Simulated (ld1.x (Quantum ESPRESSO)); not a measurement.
# Promethium: generating and testing a PAW potential

Do these settings give a usable potential? It is generated, then checked for transferability, scattering, ghosts and hardness.

Program: ld1.x (Quantum ESPRESSO) 7.5. Reference atom: PBEsol, scalar-relativistic, spherical and spin-unpolarised. All values are calculated.

### 1 Starting point

Typed settings, in words:

* element: promethium (Pm, Z = 61)
* type: PAW
* frozen core: [Kr] 4d10
* valence charge: 15
* reference configuration: 4f5 5s2 5p6 5d0 6s2 6p0
* partial waves: 5s (bound): rcut 2.25, rcutus 2.70 bohr; 6s (bound): rcut 2.25, rcutus 2.70 bohr; 5p (bound): rcut 2.20, rcutus 2.50 bohr; 6p (bound, empty): rcut 2.20, rcutus 2.50 bohr; 5d (bound, empty): rcut 2.20, rcutus 3.00 bohr; 5d channel at 3 Ry: rcut 2.20, rcutus 3.00 bohr; 4f (bound): rcut 1.40, rcutus 1.75 bohr; 4f channel at 2 Ry: rcut 1.40, rcutus 1.75 bohr
* local potential: all-electron potential smoothed inside 2.35 bohr (lloc = -1)
* core correction: Bessel-smoothed model core inside 1.00 bohr
* augmentation charge: PSQ, radius 1.60 bohr

The outer shells as boxes (Hund's rule for the drawing; the calculation is spin-unpolarised):

```
[Kr] core
4d [↑↓][↑↓][↑↓][↑↓][↑↓]
4f [↑ ][↑ ][↑ ][↑ ][↑ ][  ][  ]
5s [↑↓]
5p [↑↓][↑↓][↑↓]
5d [  ][  ][  ][  ][  ]
6s [↑↓]
6p [  ][  ][  ]
```

An earlier all-electron run gives the scale for the radii.

All-electron outer shells of the reference configuration (PBEsol, scalar-relativistic, ld1.x):

| shell | level (eV) | outermost node (bohr) | outermost maximum (bohr) |
| --- | --- | --- | --- |
| 4p | -236.42 | 0.31 | 0.58 |
| 4d | -122.65 | 0.29 | 0.60 |
| 5s | -41.90 | 0.70 | 1.29 |
| 5p | -22.68 | 0.75 | 1.46 |
| 6s | -3.56 | 1.73 | 3.72 |
| 4f | -2.19 | – | 0.64 |
| 5d | -1.82 | 0.86 | 2.20 |
| 6p | -1.20 | 2.09 | 4.96 |

### 2 Generation

Contents of Pm.in:

```
 &input
   title='Pm', zed=61., rel=1, dft='PBESOL', iswitch=3,
   config='[Xe] 4f5 5d0 6s2 6p0',
   nld=4, rlderiv=3.25, eminld=-5.0, emaxld=5.0, deld=0.02
 /
 &inputp
   pseudotype=3, lpaw=.true., tm=.true., lloc=-1, rcloc=2.35,
   nlcc=.true., new_core_ps=.true., rcore=1.00,
   which_augfun='PSQ', rmatch_augfun=1.60,
   file_pseudopw='Pm.UPF', file_wfcaegen='ae.wfc', file_wfcncgen='nc.wfc', file_beta='beta', file_chi='chi', file_wfcusgen='us.wfc'
 /
8
5S  1  0   2.00   0.00  2.25  2.70  0.0
6S  2  0   2.00   0.00  2.25  2.70  0.0
5P  2  1   6.00   0.00  2.20  2.50  0.0
6P  3  1   0.00   0.00  2.20  2.50  0.0
5D  3  2   0.00   0.00  2.20  3.00  0.0
5D  3  2   0.00   3.00  2.20  3.00  0.0
4F  4  3   5.00   0.00  1.40  1.75  0.0
4F  4  3   0.00   2.00  1.40  1.75  0.0
 &test
   configts(1)='4f5 5s2 5p6 5d0 6s2 6p0'
 /
```

Started as:

```
$ ld1.x < Pm.in > Pm.out
```

The output, Pm.out (without the banner and most projector matrices):

```text
     Program LD1 v.7.5
     --------------------------- All-electron run ----------------------------

     Pm
     scalar relativistic calculation

     atomic number is 61.00
     dft =PBESOL   lsd =0 sic =0 latt =0  beta=0.20 tr2=1.0E-14
     Exchange-correlation= PBESOL
                           (   1   4  10   8   0   0   0)
     mesh =1259 r(mesh) = 100.89962 a.u. xmin = -7.00 dx = 0.01250
     1 Ry =  13.60569312 eV, c = 137.03599908

     n l     nl                  e(Ry)          e(Ha)          e(eV)
     1 0     1S 1( 2.00)     -3307.7980     -1653.8990    -45004.8849
     2 0     2S 1( 2.00)      -537.8279      -268.9140     -7317.5214
     2 1     2P 1( 6.00)      -480.3455      -240.1727     -6535.4329
     3 0     3S 1( 2.00)      -117.2656       -58.6328     -1595.4799
     3 1     3P 1( 6.00)       -99.2193       -49.6096     -1349.9467
     4 0     4S 1( 2.00)       -23.2987       -11.6493      -316.9948
     4 1     4P 1( 6.00)       -17.3763        -8.6882      -236.4169
     3 2     3D 1(10.00)       -74.4760       -37.2380     -1013.2979
     5 0     5S 1( 2.00)        -3.0796        -1.5398       -41.8998
     5 1     5P 1( 6.00)        -1.6672        -0.8336       -22.6827
     4 2     4D 1(10.00)        -9.0146        -4.5073      -122.6504
     4 3     4F 1( 5.00)        -0.1609        -0.0804        -2.1889
     5 2     5D 1( 0.00)        -0.1337        -0.0668        -1.8190
     6 0     6S 1( 2.00)        -0.2617        -0.1308        -3.5602
     6 1     6P 1( 0.00)        -0.0885        -0.0442        -1.2039

     final scf error:  2.4E-15 reached in  30 iterations

     Etot =  -20033.942866 Ry,  -10016.971433 Ha, -272575.678673 eV

     Ekin =   21368.025949 Ry,   10684.012974 Ha,  290726.803703 eV
     Encl =  -48721.619738 Ry,  -24360.809869 Ha, -662891.406605 eV
     Eh   =    7769.673259 Ry,    3884.836629 Ha,  105711.790024 eV
     Exc  =    -450.022336 Ry,    -225.011168 Ha,   -6122.865797 eV

     normalization and overlap integrals

     s(1S/1S) =  1.000000  <r> =   0.0232  <r2> =    0.0007  r(max) =   0.0148
     s(2S/2S) =  1.000000  <r> =   0.0990  <r2> =    0.0116  r(max) =   0.0843
     s(2P/2P) =  1.000000  <r> =   0.0871  <r2> =    0.0093  r(max) =   0.0673
     s(3S/3S) =  1.000000  <r> =   0.2606  <r2> =    0.0776  r(max) =   0.2379
     s(3P/3P) =  1.000000  <r> =   0.2589  <r2> =    0.0777  r(max) =   0.2350
     s(4S/4S) =  1.000000  <r> =   0.5930  <r2> =    0.3969  r(max) =   0.5497
     s(4P/4P) =  1.000000  <r> =   0.6280  <r2> =    0.4485  r(max) =   0.5779
     s(3D/3D) =  1.000000  <r> =   0.2363  <r2> =    0.0657  r(max) =   0.1924
     s(5S/5S) =  1.000000  <r> =   1.4399  <r2> =    2.3337  r(max) =   1.2861
     s(5P/5P) =  1.000000  <r> =   1.6938  <r2> =    3.2656  r(max) =   1.4574
     s(4D/4D) =  1.000000  <r> =   0.6885  <r2> =    0.5502  r(max) =   0.6000
     s(4F/4F) =  1.000000  <r> =   1.0681  <r2> =    1.6274  r(max) =   0.6387
     s(5D/5D) =  1.000000  <r> =   3.3122  <r2> =   13.7275  r(max) =   2.2015
     s(6S/6S) =  1.000000  <r> =   4.3556  <r2> =   21.5269  r(max) =   3.7215
     s(6P/6P) =  1.000000  <r> =   6.0311  <r2> =   41.8377  r(max) =   4.9611

     ------------------------ End of All-electron run ------------------------

     --------------------- Generating PAW atomic setup --------------------

      Generating local potential from pseudized AE potential:
      Matching radius rcloc =   2.3500

      Local pseudo, rcloc= 2.373 Estimated cut-off energy=     4.46 Ry

      Computing core charge for nlcc:

       r > 1.00 : true rho core
      Core charge pseudized with two Bessel functions
      Integrated core pseudo-charge :  22.22
      Wfc-us  5S rcutus= 2.689  Estimated cut-off energy=     7.92 Ry
      Wfc-us  6S rcutus= 2.689  Estimated cut-off energy=    16.14 Ry
      Wfc-us  5P rcutus= 2.495  Estimated cut-off energy=    13.55 Ry
      Wfc-us  6P rcutus= 2.495  Estimated cut-off energy=    24.38 Ry
      Wfc-us  5D rcutus= 2.972  Estimated cut-off energy=    12.83 Ry
      Wfc-us  5D rcutus= 2.972  Estimated cut-off energy=    12.45 Ry
      Wfc-us  4F rcutus= 1.758  Estimated cut-off energy=    51.48 Ry
      Wfc-us  4F rcutus= 1.758  Estimated cut-off energy=    44.62 Ry

     Required augmentation: PSQ   radius:    1.600000

     Q pseudized with Bessel functions
     Expected ecutrho=     237.8320 due to l1=  3   l2=  3

     Estimated PAW energy = -561.673461 Ryd

     The PAW screened D coefficients
     1.63246     2.34367     0.00000     0.00000     0.00000     0.00000
     0.00000     0.00000
     2.34367     1.55900     0.00000     0.00000     0.00000     0.00000
     0.00000     0.00000
     0.00000     0.00000     0.22723     0.27203     0.00000     0.00000
     0.00000     0.00000
     0.00000     0.00000     0.27203     0.07293     0.00000     0.00000
     0.00000     0.00000
     0.00000     0.00000     0.00000     0.00000    -0.00160     0.03541
     0.00000     0.00000
     0.00000     0.00000     0.00000     0.00000     0.03541     0.41303
     0.00000     0.00000
     0.00000     0.00000     0.00000     0.00000     0.00000     0.00000
    -1.69973     0.09294
     0.00000     0.00000     0.00000     0.00000     0.00000     0.00000
     0.09294     0.46422

     The PAW descreened D coefficients (US)
    -0.03416    -0.54792     0.00000     0.00000     0.00000     0.00000
     0.00000     0.00000
    -0.54792    -1.01860     0.00000     0.00000     0.00000     0.00000
     0.00000     0.00000
     0.00000     0.00000    -0.14002    -0.28139     0.00000     0.00000
     0.00000     0.00000
     0.00000     0.00000    -0.28139    -0.24174     0.00000     0.00000
     0.00000     0.00000
     0.00000     0.00000     0.00000     0.00000     0.20648     0.50443
     0.00000     0.00000
     0.00000     0.00000     0.00000     0.00000     0.50443     0.93832
     0.00000     0.00000
     0.00000     0.00000     0.00000     0.00000     0.00000     0.00000
     2.14786     2.49717
     0.00000     0.00000     0.00000     0.00000     0.00000     0.00000
     2.49717     1.82135

     ------------------- End of pseudopotential generation -------------------

     [... the all-electron block is printed once more ...]


     Computing logarithmic derivative in   3.26381
     Computing logarithmic derivative in   3.26381
     Computing the partial wave expansion
     R is outside the sphere for l=    0 j= 0.00
     R is outside the sphere for l=    0 j= 0.00
     R is outside the sphere for l=    1 j= 0.00
     R is outside the sphere for l=    1 j= 0.00
     R is outside the sphere for l=    2 j= 0.00
     R is outside the sphere for l=    2 j= 0.00
     R is outside the sphere for l=    3 j= 0.00
     R is outside the sphere for l=    3 j= 0.00

     ---------------------- Testing the pseudopotential ----------------------

     Pm
     scalar relativistic calculation

     atomic number is 61.00   valence charge is 15.00
     dft = SLA  PW   PSX  PSC   lsd =0 sic =0 latt =0  beta=0.20 tr2=1.0E-14
     mesh =1259 r(mesh) = 100.89962 xmin = -7.00 dx = 0.01250

     n l     nl             e AE (Ry)        e PS (Ry)    De AE-PS (Ry)
     4 3     4F   1( 5.00)       -0.16088       -0.16096        0.00007
     1 0     5S   1( 2.00)       -3.07958       -3.07964        0.00006
     2 1     5P   1( 6.00)       -1.66715       -1.66721        0.00006
     3 2     5D   1( 0.00)       -0.13369       -0.13373        0.00004
     2 0     6S   1( 2.00)       -0.26167       -0.26169        0.00003
     3 1     6P   1( 0.00)       -0.08849       -0.08851        0.00002

     eps = 9.6E-16  iter =  9

     Etot =  -20033.942866 Ry,  -10016.971433 Ha, -272575.678673 eV
     Etotps =  -561.673467 Ry,    -280.836733 Ha,   -7641.956827 eV

     Ekin =     266.502707 Ry,     133.251354 Ha,    3625.954051 eV
     Encl =    -501.730379 Ry,    -250.865189 Ha,   -6826.389566 eV
     Ehrt =     123.576441 Ry,      61.788221 Ha,    1681.343134 eV
     Ecxc =    -450.022236 Ry,    -225.011118 Ha,   -6122.864445 eV
     (Ecc =     -68.241150 Ry,     -34.120575 Ha,    -928.468149 eV)

     ---------------------- End of pseudopotential test ----------------------
```

Wall time 2.9 s (1 thread of Intel Xeon Platinum 8375C at 2.90GHz, shared host). (Generation and the later configuration tests together.)

Partial waves on a coarse radial grid (AE all-electron, PS pseudo):

```csv
r (bohr),6s AE,6s PS
0.150,0.0734,0.2014
0.300,-0.0103,0.3840
0.450,-0.1513,0.5317
0.600,-0.0822,0.6322
0.750,0.0647,0.6791
0.900,0.1837,0.6722
1.050,0.2416,0.6167
1.200,0.2420,0.5225
1.350,0.1999,0.4023
1.500,0.1312,0.2692
1.650,0.0489,0.1354
1.800,-0.0376,0.0105
1.950,-0.1219,-0.0996
2.100,-0.2001,-0.1925
2.250,-0.2702,-0.2690
2.400,-0.3313,-0.3316
2.550,-0.3831,-0.3833
2.700,-0.4263,-0.4263
2.850,-0.4613,-0.4613
3.000,-0.4890,-0.4890
3.150,-0.5100,-0.5100
3.300,-0.5253,-0.5253
3.450,-0.5353,-0.5353
3.600,-0.5406,-0.5406
3.750,-0.5419,-0.5419
3.900,-0.5396,-0.5396
```

### 3 Testing the new file in other configurations

Contents of Pm.test.in:

```
 &input
   title='Pm', zed=61., rel=1, dft='PBESOL', iswitch=2,
   config='[Xe] 4f5 5d0 6s2 6p0'
 /
 &test
   file_pseudo='Pm.UPF', nconf=8,
   configts(1)='4f5 5s2 5p6 5d0 6s2 6p0',
   configts(2)='4f5 5s2 5p6 5d0 6s1 6p0',
   configts(3)='4f5 5s2 5p6 5d0 6s0 6p0',
   configts(4)='4f4 5s2 5p6 5d0 6s0 6p0',
   configts(5)='4f5 5s2 5p6 5d1 6s1 6p0',
   configts(6)='4f5 5s2 5p6 5d0 6s1.5 6p0',
   configts(7)='4f4 5s2 5p6 5d0 6s2 6p0',
   configts(8)='4f5 5s2 5p6 5d0 6s0 6p2'
 /
```

Started as:

```
$ ld1.x < Pm.test.in > Pm.test.out
```

Pm.test.out, the pseudopotential blocks:

```text
     ---------------------- Testing the pseudopotential ----------------------

     Pm
     scalar relativistic calculation

     atomic number is 61.00   valence charge is 15.00
     dft =SLA  PW   PSX  PSC   lsd =0 sic =0 latt =0  beta=0.20 tr2=1.0E-14
     mesh =1259 r(mesh) = 100.89962 xmin = -7.00 dx = 0.01250

     n l     nl             e AE (Ry)        e PS (Ry)    De AE-PS (Ry)
     4 3     4F   1( 5.00)       -0.16088       -0.16096        0.00007
     1 0     5S   1( 2.00)       -3.07958       -3.07964        0.00006
     2 1     5P   1( 6.00)       -1.66715       -1.66721        0.00006
     3 2     5D   1( 0.00)       -0.13369       -0.13373        0.00004
     2 0     6S   1( 2.00)       -0.26167       -0.26169        0.00003
     3 1     6P   1( 0.00)       -0.08849       -0.08851        0.00002

     eps = 6.4E-15  iter =  9

     Etot =  -20033.942866 Ry,  -10016.971433 Ha, -272575.678672 eV
     Etotps =  -561.673467 Ry,    -280.836734 Ha,   -7641.956830 eV

     Ekin =     266.502708 Ry,     133.251354 Ha,    3625.954058 eV
     Encl =    -501.730380 Ry,    -250.865190 Ha,   -6826.389581 eV
     Ehrt =     123.576441 Ry,      61.788221 Ha,    1681.343140 eV
     Ecxc =    -450.022236 Ry,    -225.011118 Ha,   -6122.864446 eV
     (Ecc =     -68.241150 Ry,     -34.120575 Ha,    -928.468149 eV)

     ---------------------- End of pseudopotential test ----------------------

     ---------------------- Testing the pseudopotential ----------------------

     Pm
     [...]
     n l     nl             e AE (Ry)        e PS (Ry)    De AE-PS (Ry)
     4 3     4F   1( 5.00)       -0.60282       -0.60259       -0.00022
     1 0     5S   1( 2.00)       -3.52678       -3.52699        0.00021
     2 1     5P   1( 6.00)       -2.11321       -2.11341        0.00020
     3 2     5D   1( 0.00)       -0.53494       -0.53506        0.00012
     2 0     6S   1( 1.00)       -0.61061       -0.61063        0.00003
     3 1     6P   1( 0.00)       -0.38535       -0.38537        0.00002

     eps = 3.2E-15  iter = 12

     Etot =  -20033.509903 Ry,  -10016.754951 Ha, -272569.787911 eV
     Etotps =  -561.240305 Ry,    -280.620153 Ha,   -7636.063364 eV
     dEtot_ae =       0.432963 Ry
     dEtot_ps =       0.433162 Ry,   Delta E=      -0.000199 Ry

     [...]
     ---------------------- End of pseudopotential test ----------------------

     ---------------------- Testing the pseudopotential ----------------------

     Pm
     [...]
     n l     nl             e AE (Ry)        e PS (Ry)    De AE-PS (Ry)
     4 3     4F   1( 5.00)       -1.11842       -1.11751       -0.00091
     1 0     5S   1( 2.00)       -4.04851       -4.04892        0.00041
     2 1     5P   1( 6.00)       -2.63052       -2.63092        0.00040
     3 2     5D   1( 0.00)       -0.99548       -0.99587        0.00039
     2 0     6S   1( 0.00)       -0.98657       -0.98660        0.00003
     3 1     6P   1( 0.00)       -0.70339       -0.70346        0.00007

     eps = 6.9E-15  iter = 14

     Etot =  -20032.713119 Ry,  -10016.356560 Ha, -272558.947124 eV
     Etotps =  -560.443219 Ry,    -280.221609 Ha,   -7625.218447 eV
     dEtot_ae =       1.229746 Ry
     dEtot_ps =       1.230248 Ry,   Delta E=      -0.000502 Ry

     [...]
     ---------------------- End of pseudopotential test ----------------------
```

5 tests gave no usable energy difference (4f4 5s2 5p6 5d0 6s0 6p0; 4f5 5s2 5p6 5d1 6s1 6p0; 4f5 5s2 5p6 5d0 6s1.5 6p0; 4f4 5s2 5p6 5d0 6s2 6p0; others); the test run stopped with "negative rho".

Excitation and ionisation energies from 4f5 5s2 5p6 5d0 6s2 6p0, with the error of the potential.

```tsv
valence configuration	charge	ΔE all-electron (eV)	error AE − PS (meV)
4f5 5s2 5p6 5d0 6s1 6p0	+1	5.891	-2.7
4f5 5s2 5p6 5d0 6s0 6p0	+2	16.732	-6.8
```

### 4 Scattering by logarithmic derivatives

Taken from the files of the generation run. The phase is arctan(r·u′/u) with u = r·R, unwrapped, with energies in Ry. A pole is an energy at which the radial function vanishes at the test radius. The pseudo phase is shifted by a multiple of π to meet the all-electron one at the reference energy. Levels narrower than the energy grid can be missing from the poles. Left out: p, where the overlap operator is not positive , so their phases aren't trusted. The last column is the largest difference on the grid between −1 and +1 Ry.

| channel | radius (bohr) | reference (Ry) | poles AE | poles PS | window around the reference with phases within 0.05 rad (Ry) | largest difference near zero (rad) |
| --- | --- | --- | --- | --- | --- | --- |
| s | 3.26 | -0.26 | -3.05, 1.84 | -3.05, 1.87 | below 3.9 | 0.002 |
| d | 3.26 | -0.13 | 0.47, 4.88 | 0.46, 4.70 | the whole range | 0.005 |
| f | 3.26 | -0.16 | -0.13, 2.84 | -0.13, 2.84 | below 4.6 | 0.001 |

Phases (rad) along the scan:

```csv
E (Ry),d AE,d PS,s AE,s PS
-5.00,1.432,1.431,1.420,1.420
-4.48,1.423,1.423,1.408,1.408
-3.96,1.414,1.413,1.392,1.392
-3.44,1.401,1.401,1.357,1.357
-2.92,1.386,1.385,-1.711,-1.711
-2.40,1.364,1.363,-1.781,-1.780
-1.88,1.333,1.332,-1.826,-1.826
-1.36,1.280,1.278,-1.895,-1.895
-0.84,1.156,1.154,-2.034,-2.034
-0.32,0.445,0.443,-2.486,-2.486
0.20,-1.406,-1.408,-3.904,-3.903
0.72,-1.656,-1.659,-4.458,-4.456
1.24,-1.797,-1.803,-4.620,-4.618
1.76,-2.024,-2.037,-4.702,-4.699
2.28,-2.935,-2.964,-4.760,-4.755
2.80,-4.217,-4.218,-4.814,-4.805
3.32,-4.503,-4.503,-4.880,-4.863
3.84,-4.609,-4.613,-4.992,-4.947
4.36,-4.670,-4.678,-5.296,-5.123
4.88,-4.713,-4.730,-6.644,-5.748
```

### 5 Plane-wave convergence, by spherical Bessel functions

This step uses the generator's waves and projectors in a separate script. Basis: spherical Bessel functions vanishing at 20 bohr, q² up to the cutoff; potential fixed at the reference.

No cutoffs are read. The overlap operator is not positive in p (lowest eigenvalue -0.158), so the test is not defined there. The ghost test is not conclusive.

### 6 Summary of results

| quantity | value |
| --- | --- |
| cutoffs | not determined |
| bound ghosts | not determined |
| largest test error (AE − PS) | -6.8 meV, for 4f5 5s2 5p6 5d0 6s0 6p0 (5 tests unsolved) |
| largest phase difference near zero energy, channels read | 0.005 rad |
| lowest eigenvalue of the overlap (Bessel basis) | -0.158 (p) |
| density cutoff estimated by the generator | 238 Ry |

In words: The overlap operator is not positive definite in p, so a plane-wave run would break down once the basis is large enough. By total energies transferability is good where solved: the largest error is 6.8 meV on 16.7 eV, for 4f5 5s2 5p6 5d0 6s0 6p0. The test run broke off, so later configurations gave nothing; the verdict rests on few tests. No cutoffs are read. Ghosts could not be judged. Near zero energy the phases of the channels with partial waves that could be evaluated agree within 0.005 rad. All of this concerns the isolated atom, not yet a solid.
